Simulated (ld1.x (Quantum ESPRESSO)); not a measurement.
# Sm: generating and testing a TM potential

Task: generate the file, and judge it by its errors in other configurations, its logarithmic derivatives, its ghosts and its cutoff.

Program: ld1.x (Quantum ESPRESSO) 7.5. Reference atom: PBE, scalar-relativistic, spherical and spin-unpolarised. All values are calculated.

## (1) The design

The settings as typed:

| Quantity | Value |
| --- | --- |
| element | samarium (Sm, Z = 62) |
| type | norm-conserving Troullier–Martins (Kleinman–Bylander form) |
| frozen core | [Kr] 4d10 4f5 |
| valence charge | 11 |
| reference configuration | 5s2 5p6 5d1 6s1.5 6p0.5 |
| partial waves | 5s (bound): rc 2.10 bohr; 5p (bound): rc 1.40 bohr; 5d (bound): rc 2.35 bohr |
| occupied shells without a wave | 6p, 6s |
| local potential | the d channel |
| core correction | a·sin(br)/r model core inside 1.15 bohr |

## (2) Generation

Contents of Sm.in:

```
 &input
   title='Sm', zed=62., rel=1, dft='PBE', iswitch=3,
   config='[Xe] 4f5 5d1 6s1.5 6p0.5',
   nld=3, rlderiv=2.55, eminld=-5.0, emaxld=5.0, deld=0.02
 /
 &inputp
   pseudotype=2, tm=.true., lloc=2,
   nlcc=.true., rcore=1.15,
   file_pseudopw='Sm.UPF', file_wfcaegen='ae.wfc', file_wfcncgen='nc.wfc', file_beta='beta', file_chi='chi'
 /
3
5S  1  0   2.00   0.00  2.10  2.10  0.0
5P  2  1   6.00   0.00  1.40  1.40  0.0
5D  3  2   1.00   0.00  2.35  2.35  0.0
 &test
   configts(1)='5s2 5p6 5d1 6s1.5 6p0.5'
 /
```

On the command line:

```
$ ld1.x < Sm.in > Sm.out
```

What the program wrote to Sm.out (without the banner and most projector matrices):

```text
     Program LD1 v.7.5
     --------------------------- All-electron run ----------------------------

     Sm
     scalar relativistic calculation

     atomic number is 62.00
     dft =PBE   lsd =0 sic =0 latt =0  beta=0.20 tr2=1.0E-14
     Exchange-correlation= PBE
                           (   1   4   3   4   0   0   0)
     mesh =1259 r(mesh) =  99.27220 a.u. xmin = -7.00 dx = 0.01250
     1 Ry =  13.60569312 eV, c = 137.03599908

     n l     nl                  e(Ry)          e(Ha)          e(eV)
     1 0     1S 1( 2.00)     -3431.4336     -1715.7168    -46687.0320
     2 0     2S 1( 2.00)      -561.1819      -280.5909     -7635.2684
     2 1     2P 1( 6.00)      -500.6144      -250.3072     -6811.2061
     3 0     3S 1( 2.00)      -123.4345       -61.7173     -1679.4123
     3 1     3P 1( 6.00)      -104.5044       -52.2522     -1421.8549
     4 0     4S 1( 2.00)       -24.9754       -12.4877      -339.8075
     4 1     4P 1( 6.00)       -18.7445        -9.3723      -255.0322
     3 2     3D 1(10.00)       -78.8861       -39.4430     -1073.2999
     5 0     5S 1( 2.00)        -3.4806        -1.7403       -47.3554
     5 1     5P 1( 6.00)        -1.9572        -0.9786       -26.6292
     4 2     4D 1(10.00)       -10.0019        -5.0009      -136.0826
     4 3     4F 1( 5.00)        -0.6317        -0.3158        -8.5941
     5 2     5D 1( 1.00)        -0.2387        -0.1193        -3.2470
     6 0     6S 1( 1.50)        -0.3204        -0.1602        -4.3591
     6 1     6P 1( 0.50)        -0.1199        -0.0599        -1.6310

     final scf error:  5.6E-15 reached in  36 iterations

     Etot =  -20854.117040 Ry,  -10427.058520 Ha, -283734.716792 eV

     Ekin =   22293.718462 Ry,   11146.859231 Ha,  303321.491968 eV
     Encl =  -50739.519124 Ry,  -25369.759562 Ha, -690346.326415 eV
     Eh   =    8061.458960 Ry,    4030.729480 Ha,  109681.736730 eV
     Exc  =    -469.775337 Ry,    -234.887669 Ha,   -6391.619075 eV

     normalization and overlap integrals

     s(1S/1S) =  1.000000  <r> =   0.0227  <r2> =    0.0007  r(max) =   0.0144
     s(2S/2S) =  1.000000  <r> =   0.0970  <r2> =    0.0111  r(max) =   0.0819
     s(2P/2P) =  1.000000  <r> =   0.0855  <r2> =    0.0089  r(max) =   0.0662
     s(3S/3S) =  1.000000  <r> =   0.2549  <r2> =    0.0743  r(max) =   0.2341
     s(3P/3P) =  1.000000  <r> =   0.2533  <r2> =    0.0744  r(max) =   0.2283
     s(4S/4S) =  1.000000  <r> =   0.5783  <r2> =    0.3773  r(max) =   0.5408
     s(4P/4P) =  1.000000  <r> =   0.6119  <r2> =    0.4257  r(max) =   0.5615
     s(3D/3D) =  1.000000  <r> =   0.2310  <r2> =    0.0628  r(max) =   0.1869
     s(5S/5S) =  1.000000  <r> =   1.3871  <r2> =    2.1630  r(max) =   1.2497
     s(5P/5P) =  1.000000  <r> =   1.6172  <r2> =    2.9690  r(max) =   1.4160
     s(4D/4D) =  1.000000  <r> =   0.6675  <r2> =    0.5167  r(max) =   0.5830
     s(4F/4F) =  1.000000  <r> =   0.9241  <r2> =    1.1246  r(max) =   0.6052
     s(5D/5D) =  1.000000  <r> =   2.7998  <r2> =    9.5939  r(max) =   2.0095
     s(6S/6S) =  1.000000  <r> =   4.0595  <r2> =   18.6977  r(max) =   3.4829
     s(6P/6P) =  1.000000  <r> =   5.6190  <r2> =   36.3272  r(max) =   4.6430

     ------------------------ End of All-electron run ------------------------

     --------------------- Generating NC pseudopotential ---------------------

      Generating local pot.: lloc=2, matching radius rcloc =   2.3500

      Computing core charge for nlcc:

       r > 1.16 : true rho core
       r < 1.16 : rho core = a sin(br)/r    a=  11.23  b=   2.31

      Integrated core pseudo-charge :   9.69

      Wfc   5S  rcut= 2.112  Using Troullier-Martins method

      Wfc   5P  rcut= 1.416  Using Troullier-Martins method

     ------------------- End of pseudopotential generation -------------------

     [... the all-electron block is printed once more ...]


     Computing logarithmic derivative in   2.56417
     Computing logarithmic derivative in   2.56417
     Computing the partial wave expansion
     R is outside the sphere for l=    0 j= 0.00
     R is outside the sphere for l=    1 j= 0.00
       no projector for channel:   2

     ---------------------- Testing the pseudopotential ----------------------

     Sm
     scalar relativistic calculation

     atomic number is 62.00   valence charge is 11.00
     dft =PBE   lsd =0 sic =0 latt =0  beta=0.20 tr2=1.0E-14
     mesh =1259 r(mesh) =  99.27220 xmin = -7.00 dx = 0.01250

     n l     nl             e AE (Ry)        e PS (Ry)    De AE-PS (Ry)
     1 0     5S   1( 2.00)       -3.48055       -3.48055       -0.00000
     2 1     5P   1( 6.00)       -1.95721       -1.95722        0.00001
     3 2     5D   1( 1.00)       -0.23865       -0.23865       -0.00000
     2 0     6S   1( 1.50)       -0.32039       -0.29016       -0.03022  !
     3 1     6P   1( 0.50)       -0.11988       -0.13158        0.01171  !

     eps = 6.2E-15  iter = 18

     Etot =  -20854.117040 Ry,  -10427.058520 Ha, -283734.716792 eV
     Etotps =   -83.195871 Ry,     -41.597935 Ha,   -1131.937489 eV

     Ekin =      18.183740 Ry,       9.091870 Ha,     247.402384 eV
     Encl =    -130.115750 Ry,     -65.057875 Ha,   -1770.314959 eV
     Ehrt =      53.464883 Ry,      26.732442 Ha,     727.426796 eV
     Ecxc =     -23.856506 Ry,     -11.928253 Ha,    -324.584295 eV
     (Ecc =     -12.011144 Ry,      -6.005572 Ha,    -163.419940 eV)
     Epseu=      -0.872239 Ry,      -0.436119 Ha,     -11.867416 eV

     ---------------------- End of pseudopotential test ----------------------
```

It took 2.5 s on 1 thread, shared host. This counts the later configuration tests of the new file too.

Partial waves on a coarse radial grid (AE all-electron, PS pseudo):

| r (bohr) | 5d AE | 5d PS |
| --- | --- | --- |
| 0.118 | 0.1650 | 0.0008 |
| 0.235 | 0.0707 | 0.0061 |
| 0.353 | -0.1565 | 0.0199 |
| 0.470 | -0.2674 | 0.0448 |
| 0.588 | -0.2448 | 0.0827 |
| 0.705 | -0.1420 | 0.1326 |
| 0.822 | -0.0074 | 0.1928 |
| 0.940 | 0.1306 | 0.2606 |
| 1.058 | 0.2558 | 0.3314 |
| 1.175 | 0.3613 | 0.4000 |
| 1.292 | 0.4466 | 0.4632 |
| 1.410 | 0.5132 | 0.5182 |
| 1.528 | 0.5624 | 0.5625 |
| 1.645 | 0.5962 | 0.5952 |
| 1.763 | 0.6179 | 0.6170 |
| 1.880 | 0.6294 | 0.6289 |
| 1.998 | 0.6328 | 0.6327 |
| 2.115 | 0.6300 | 0.6300 |
| 2.232 | 0.6224 | 0.6224 |
| 2.350 | 0.6111 | 0.6111 |
| 2.468 | 0.5970 | 0.5970 |
| 2.585 | 0.5812 | 0.5812 |
| 2.702 | 0.5641 | 0.5641 |
| 2.820 | 0.5460 | 0.5460 |
| 2.938 | 0.5274 | 0.5274 |
| 3.055 | 0.5087 | 0.5087 |

## (3) Configuration tests

Contents of Sm.test.in:

```
 &input
   title='Sm', zed=62., rel=1, dft='PBE', iswitch=2,
   config='[Xe] 4f5 5d1 6s1.5 6p0.5'
 /
 &test
   file_pseudo='Sm.UPF', nconf=8,
   configts(1)='5s2 5p6 5d1 6s1.5 6p0.5',
   configts(2)='5s2 5p6 5d1 6s2 6p0',
   configts(3)='5s2 5p6 5d1 6s1 6p0',
   configts(4)='5s2 5p6 5d1 6s0 6p0',
   configts(5)='5s2 5p5 5d1 6s2 6p0',
   configts(6)='5s2 5p6 5d0 6s2 6p0',
   configts(7)='5s2 5p6 5d1 6s1 6p1',
   configts(8)='5s1 5p6 5d1 6s2 6p0'
 /
```

On the command line:

```
$ ld1.x < Sm.test.in > Sm.test.out
```

Sm.test.out, the pseudopotential blocks:

```text
     ---------------------- Testing the pseudopotential ----------------------

     Sm
     scalar relativistic calculation

     atomic number is 62.00   valence charge is 11.00
     dft =PBE   lsd =0 sic =0 latt =0  beta=0.20 tr2=1.0E-14
     mesh =1259 r(mesh) =  99.27220 xmin = -7.00 dx = 0.01250

     n l     nl             e AE (Ry)        e PS (Ry)    De AE-PS (Ry)
     1 0     5S   1( 2.00)       -3.48055       -3.48055       -0.00000
     2 1     5P   1( 6.00)       -1.95721       -1.95722        0.00001
     3 2     5D   1( 1.00)       -0.23865       -0.23865       -0.00000
     2 0     6S   1( 1.50)       -0.32039       -0.29016       -0.03022  !
     3 1     6P   1( 0.50)       -0.11988       -0.13158        0.01171  !

     eps = 6.5E-15  iter = 18

     Etot =  -20854.117039 Ry,  -10427.058520 Ha, -283734.716788 eV
     Etotps =   -83.195871 Ry,     -41.597935 Ha,   -1131.937489 eV

     Ekin =      18.183740 Ry,       9.091870 Ha,     247.402384 eV
     Encl =    -130.115750 Ry,     -65.057875 Ha,   -1770.314959 eV
     Ehrt =      53.464883 Ry,      26.732442 Ha,     727.426796 eV
     Ecxc =     -23.856506 Ry,     -11.928253 Ha,    -324.584295 eV
     (Ecc =     -12.011144 Ry,      -6.005572 Ha,    -163.419940 eV)
     Epseu=      -0.872239 Ry,      -0.436119 Ha,     -11.867416 eV

     ---------------------- End of pseudopotential test ----------------------

     ---------------------- Testing the pseudopotential ----------------------

     Sm
     [...]
     n l     nl             e AE (Ry)        e PS (Ry)    De AE-PS (Ry)
     1 0     5S   1( 2.00)       -3.43358       -3.45609        0.02251  !
     2 1     5P   1( 6.00)       -1.91070       -1.93154        0.02084  !
     3 2     5D   1( 1.00)       -0.20144       -0.21566        0.01422  !
     2 0     6S   1( 2.00)       -0.29360       -0.27348       -0.02012  !
     3 1     6P   1( 0.00)       -0.09822       -0.11777        0.01955  !

     eps = 2.2E-15  iter = 12

     Etot =  -20854.215959 Ry,  -10427.107979 Ha, -283736.062657 eV
     Etotps =   -83.274459 Ry,     -41.637229 Ha,   -1133.006728 eV
     dEtot_ae =      -0.098920 Ry
     dEtot_ps =      -0.078588 Ry,   Delta E=      -0.020332 Ry

     [...]
     ---------------------- End of pseudopotential test ----------------------

     ---------------------- Testing the pseudopotential ----------------------

     Sm
     [...]
     n l     nl             e AE (Ry)        e PS (Ry)    De AE-PS (Ry)
     1 0     5S   1( 2.00)       -3.88984       -3.90033        0.01049  !
     2 1     5P   1( 6.00)       -2.36624       -2.37489        0.00865  !
     3 2     5D   1( 1.00)       -0.62537       -0.63556        0.01019  !
     2 0     6S   1( 1.00)       -0.66285       -0.64369       -0.01916  !
     3 1     6P   1( 0.00)       -0.41510       -0.45902        0.04392  !

     eps = 2.1E-15  iter = 12

     Etot =  -20853.741612 Ry,  -10426.870806 Ha, -283729.608843 eV
     Etotps =   -82.819935 Ry,     -41.409967 Ha,   -1126.822616 eV
     dEtot_ae =       0.375427 Ry
     dEtot_ps =       0.375936 Ry,   Delta E=      -0.000509 Ry

     [...]
     ---------------------- End of pseudopotential test ----------------------

     ---------------------- Testing the pseudopotential ----------------------

     Sm
     [...]
     n l     nl             e AE (Ry)        e PS (Ry)    De AE-PS (Ry)
     1 0     5S   1( 2.00)       -4.42352       -4.41282       -0.01069  !
     2 1     5P   1( 6.00)       -2.89612       -2.88468       -0.01143  !
     3 2     5D   1( 1.00)       -1.11278       -1.11292        0.00013
     2 0     6S   1( 0.00)       -1.07484       -1.05204       -0.02279  !
     3 1     6P   1( 0.00)       -0.77392       -0.84780        0.07388  !

     eps = 5.8E-16  iter =  9

     Etot =  -20852.876533 Ry,  -10426.438267 Ha, -283717.838842 eV
     Etotps =   -81.974448 Ry,     -40.987224 Ha,   -1115.319189 eV
     dEtot_ae =       1.240506 Ry
     dEtot_ps =       1.221423 Ry,   Delta E=       0.019084 Ry

     [...]
     ---------------------- End of pseudopotential test ----------------------

     ---------------------- Testing the pseudopotential ----------------------

     Sm
     [...]
     n l     nl             e AE (Ry)        e PS (Ry)    De AE-PS (Ry)
     1 0     5S   1( 2.00)       -4.21584       -4.27730        0.06147  !
     2 1     5P   1( 5.00)       -2.65840       -2.70913        0.05073  !
     3 2     5D   1( 1.00)       -0.81496       -0.84627        0.03130  !
     2 0     6S   1( 2.00)       -0.76410       -0.73016       -0.03394  !
     3 1     6P   1( 0.00)       -0.47992       -0.54492        0.06500  !

     eps = 2.3E-15  iter = 12

     Etot =  -20851.944265 Ry,  -10425.972132 Ha, -283705.154686 eV
     Etotps =   -80.965290 Ry,     -40.482645 Ha,   -1101.588886 eV
     dEtot_ae =       2.172774 Ry
     dEtot_ps =       2.230581 Ry,   Delta E=      -0.057807 Ry

     [...]
     ---------------------- End of pseudopotential test ----------------------

     ---------------------- Testing the pseudopotential ----------------------

     Sm
     [...]
     n l     nl             e AE (Ry)        e PS (Ry)    De AE-PS (Ry)
     1 0     5S   1( 2.00)       -4.05927       -4.10059        0.04132  !
     2 1     5P   1( 6.00)       -2.52293       -2.56091        0.03798  !
     3 2     5D   1( 0.00)       -0.73509       -0.76151        0.02642  !
     2 0     6S   1( 2.00)       -0.73131       -0.70568       -0.02563  !
     3 1     6P   1( 0.00)       -0.46341       -0.51415        0.05074  !

     eps = 6.1E-15  iter = 22

     Etot =  -20853.758828 Ry,  -10426.879414 Ha, -283729.843073 eV
     Etotps =   -82.797216 Ry,     -41.398608 Ha,   -1126.513513 eV
     dEtot_ae =       0.358211 Ry
     dEtot_ps =       0.398655 Ry,   Delta E=      -0.040443 Ry

     [...]
     ---------------------- End of pseudopotential test ----------------------

     ---------------------- Testing the pseudopotential ----------------------

     Sm
     [...]
     n l     nl             e AE (Ry)        e PS (Ry)    De AE-PS (Ry)
     1 0     5S   1( 2.00)       -3.52558       -3.50294       -0.02264  !
     2 1     5P   1( 6.00)       -2.00166       -1.98095       -0.02071  !
     3 2     5D   1( 1.00)       -0.27374       -0.25996       -0.01378  !
     2 0     6S   1( 1.00)       -0.34486       -0.30543       -0.03944  !
     3 1     6P   1( 1.00)       -0.13950       -0.14427        0.00477

     eps = 3.8E-15  iter = 20

     Etot =  -20854.015566 Ry,  -10427.007783 Ha, -283733.336167 eV
     Etotps =   -83.115927 Ry,     -41.557963 Ha,   -1130.849791 eV
     dEtot_ae =       0.101474 Ry
     dEtot_ps =       0.079944 Ry,   Delta E=       0.021529 Ry

     [...]
     ---------------------- End of pseudopotential test ----------------------

     ---------------------- Testing the pseudopotential ----------------------

     Sm
     [...]
     n l     nl             e AE (Ry)        e PS (Ry)    De AE-PS (Ry)
     1 0     5S   1( 1.00)       -4.26122       -4.34366        0.08244  !
     2 1     5P   1( 6.00)       -2.69499       -2.75351        0.05852  !
     3 2     5D   1( 1.00)       -0.83155       -0.86395        0.03240  !
     2 0     6S   1( 2.00)       -0.76661       -0.73234       -0.03427  !
     3 1     6P   1( 0.00)       -0.48047       -0.55645        0.07598  !

     eps = 8.4E-16  iter = 12

     Etot =  -20850.382701 Ry,  -10425.191350 Ha, -283683.908524 eV
     Etotps =   -79.385975 Ry,     -39.692987 Ha,   -1080.101212 eV
     dEtot_ae =       3.734338 Ry
     dEtot_ps =       3.809896 Ry,   Delta E=      -0.075558 Ry

     [...]
     ---------------------- End of pseudopotential test ----------------------
```

The tests as a table, with energies relative to 5s2 5p6 5d1 6s1.5 6p0.5.

```csv
valence configuration,charge,ΔE all-electron (eV),error AE − PS (meV)
5s2 5p6 5d1 6s2 6p0,0,-1.346,-277
5s2 5p6 5d1 6s1 6p0,+1,5.108,-6.9
5s2 5p6 5d1 6s0 6p0,+2,16.878,+260
5s2 5p5 5d1 6s2 6p0,+1,29.562,-787
5s2 5p6 5d0 6s2 6p0,+1,4.874,-550
5s2 5p6 5d1 6s1 6p1,0,1.381,+293
5s1 5p6 5d1 6s2 6p0,+1,50.808,-1028
```

## (4) Logarithmic derivatives

Taken from the files of the generation run. The phase is arctan(r·u′/u) with u = r·R, unwrapped, with energies in Ry. A pole is an energy at which the radial function vanishes at the test radius. The pseudo phase is shifted by a multiple of π to meet the all-electron one at the reference energy. Levels narrower than the energy grid can be missing from the poles. The last column is the largest difference on the grid between −1 and +1 Ry.

| channel | radius (bohr) | reference (Ry) | poles AE | poles PS | window around the reference with phases within 0.05 rad (Ry) | largest difference near zero (rad) |
| --- | --- | --- | --- | --- | --- | --- |
| s | 2.56 | -3.48 | -3.29, 4.58 | -3.29 | below -0.7 | 0.844 |
| p | 2.56 | -1.96 | -1.52 | -1.53, 2.13 | below -0.1 | 1.059 |
| d | 2.56 | -0.24 | 1.11 | 1.10 | below 3.4 | 0.002 |

Phases (rad) along the scan:

| E (Ry) | p AE | p PS | d AE | d PS |
| --- | --- | --- | --- | --- |
| -5.00 | 1.364 | 1.363 | 1.387 | 1.386 |
| -4.48 | 1.344 | 1.343 | 1.374 | 1.374 |
| -3.96 | 1.315 | 1.313 | 1.359 | 1.359 |
| -3.44 | 1.267 | 1.265 | 1.340 | 1.340 |
| -2.92 | 1.162 | 1.158 | 1.315 | 1.315 |
| -2.40 | 0.654 | 0.641 | 1.278 | 1.278 |
| -1.88 | -1.340 | -1.340 | 1.221 | 1.220 |
| -1.36 | -1.620 | -1.625 | 1.112 | 1.111 |
| -0.84 | -1.717 | -1.730 | 0.827 | 0.826 |
| -0.32 | -1.787 | -1.819 | -0.301 | -0.301 |
| 0.20 | -1.862 | -1.954 | -1.240 | -1.241 |
| 0.72 | -1.970 | -2.365 | -1.484 | -1.486 |
| 1.24 | -2.166 | -4.043 | -1.593 | -1.596 |
| 1.76 | -2.637 | -4.588 | -1.666 | -1.671 |
| 2.28 | -3.578 | -4.750 | -1.732 | -1.741 |
| 2.80 | -4.169 | -4.858 | -1.809 | -1.826 |
| 3.32 | -4.403 | -4.980 | -1.924 | -1.962 |
| 3.84 | -4.518 | -5.188 | -2.150 | -2.269 |
| 4.36 | -4.586 | -5.741 | -2.773 | -3.172 |
| 4.88 | -4.633 | -6.862 | -3.823 | -4.079 |

## (5) Plane-wave convergence, by spherical Bessel functions

A separate test, outside the generator: the pseudo-atom's Hamiltonian at the reference potential is diagonalised in spherical Bessel functions j_l(qr) that vanish at 20 bohr, with q² up to the cutoff.

All-electron valence levels (Ry): 5s -3.4806, 6s -0.3204, 5p -1.9572, 6p -0.1199, 5d -0.2387. The lowest levels of each channel (Ry) by cutoff; the last column sums, over occupied levels, occupation times the distance from the level at 400 Ry. A positive value at high cutoff is not a bound level.

| cutoff (Ry) | s #1 | s #2 | p #1 | p #2 | d #1 | f #1 | Σ f·Δε (mRy) |
| --- | --- | --- | --- | --- | --- | --- | --- |
| 8 | -3.3547 | -0.2553 | -1.8700 | -0.1164 | -0.1944 | 0.0794 | 879.3 |
| 12 | -3.4341 | -0.2772 | -1.9185 | -0.1270 | -0.2311 | 0.0794 | 354.3 |
| 18 | -3.4742 | -0.2884 | -1.9225 | -0.1304 | -0.2384 | 0.0794 | 224.7 |
| 25 | -3.4760 | -0.2889 | -1.9418 | -0.1312 | -0.2386 | 0.0794 | 103.8 |
| 35 | -3.4791 | -0.2897 | -1.9539 | -0.1315 | -0.2386 | 0.0794 | 23.3 |
| 40 | -3.4802 | -0.2900 | -1.9542 | -0.1315 | -0.2387 | 0.0794 | 19.1 |
| 50 | -3.4804 | -0.2901 | -1.9547 | -0.1315 | -0.2387 | 0.0794 | 15.2 |
| 60 | -3.4805 | -0.2901 | -1.9560 | -0.1315 | -0.2387 | 0.0794 | 7.3 |
| 80 | -3.4806 | -0.2902 | -1.9570 | -0.1316 | -0.2387 | 0.0794 | 1.0 |
| 100 | -3.4806 | -0.2902 | -1.9571 | -0.1316 | -0.2387 | 0.0794 | 0.7 |
| 400 | -3.4806 | -0.2902 | -1.9572 | -0.1316 | -0.2387 | 0.0794 | 0.0 |

The sum stays within 10 mRy from 60 Ry and within 1 mRy from 80 Ry. The sum leaves out empty levels, which can need more. Ghost test: no level below the all-electron spectrum of its channel (s, p, d, f tested).

## (6) Results

| quantity | value |
| --- | --- |
| cutoffs for 10 and 1 mRy, occupied levels | 60 Ry and 80 Ry |
| bound ghosts | none found |
| largest miss of a reference level | 411 meV (6s) |
| largest test error (AE − PS) | -1028 meV, for 5s1 5p6 5d1 6s2 6p0 |
| largest phase difference near zero energy, channels read | 1.059 rad |

What this shows: Already in the reference configuration the 6s level is off by 411 meV; it has no partial wave or projector of its own. The worst unpolarised test, 5s1 5p6 5d1 6s2 6p0, is off by 1028 meV on 50.8 eV; by total energies transferability rates as poor. That test lies far up in energy; among those under 40 eV, nearer to bonding, the largest error is 787 meV. It counts as of middling hardness, with 60 Ry needed at the looser tolerance. The slowest occupied level is 5p: taken alone it needs 70 Ry to come within 1 mRy, against 40 Ry for 5s. It is free of bound ghosts as far as tested. Near zero energy the largest phase difference among the channels read is 1.06 rad, in the p channel. These are tests on the free atom; a crystal test is still owed.
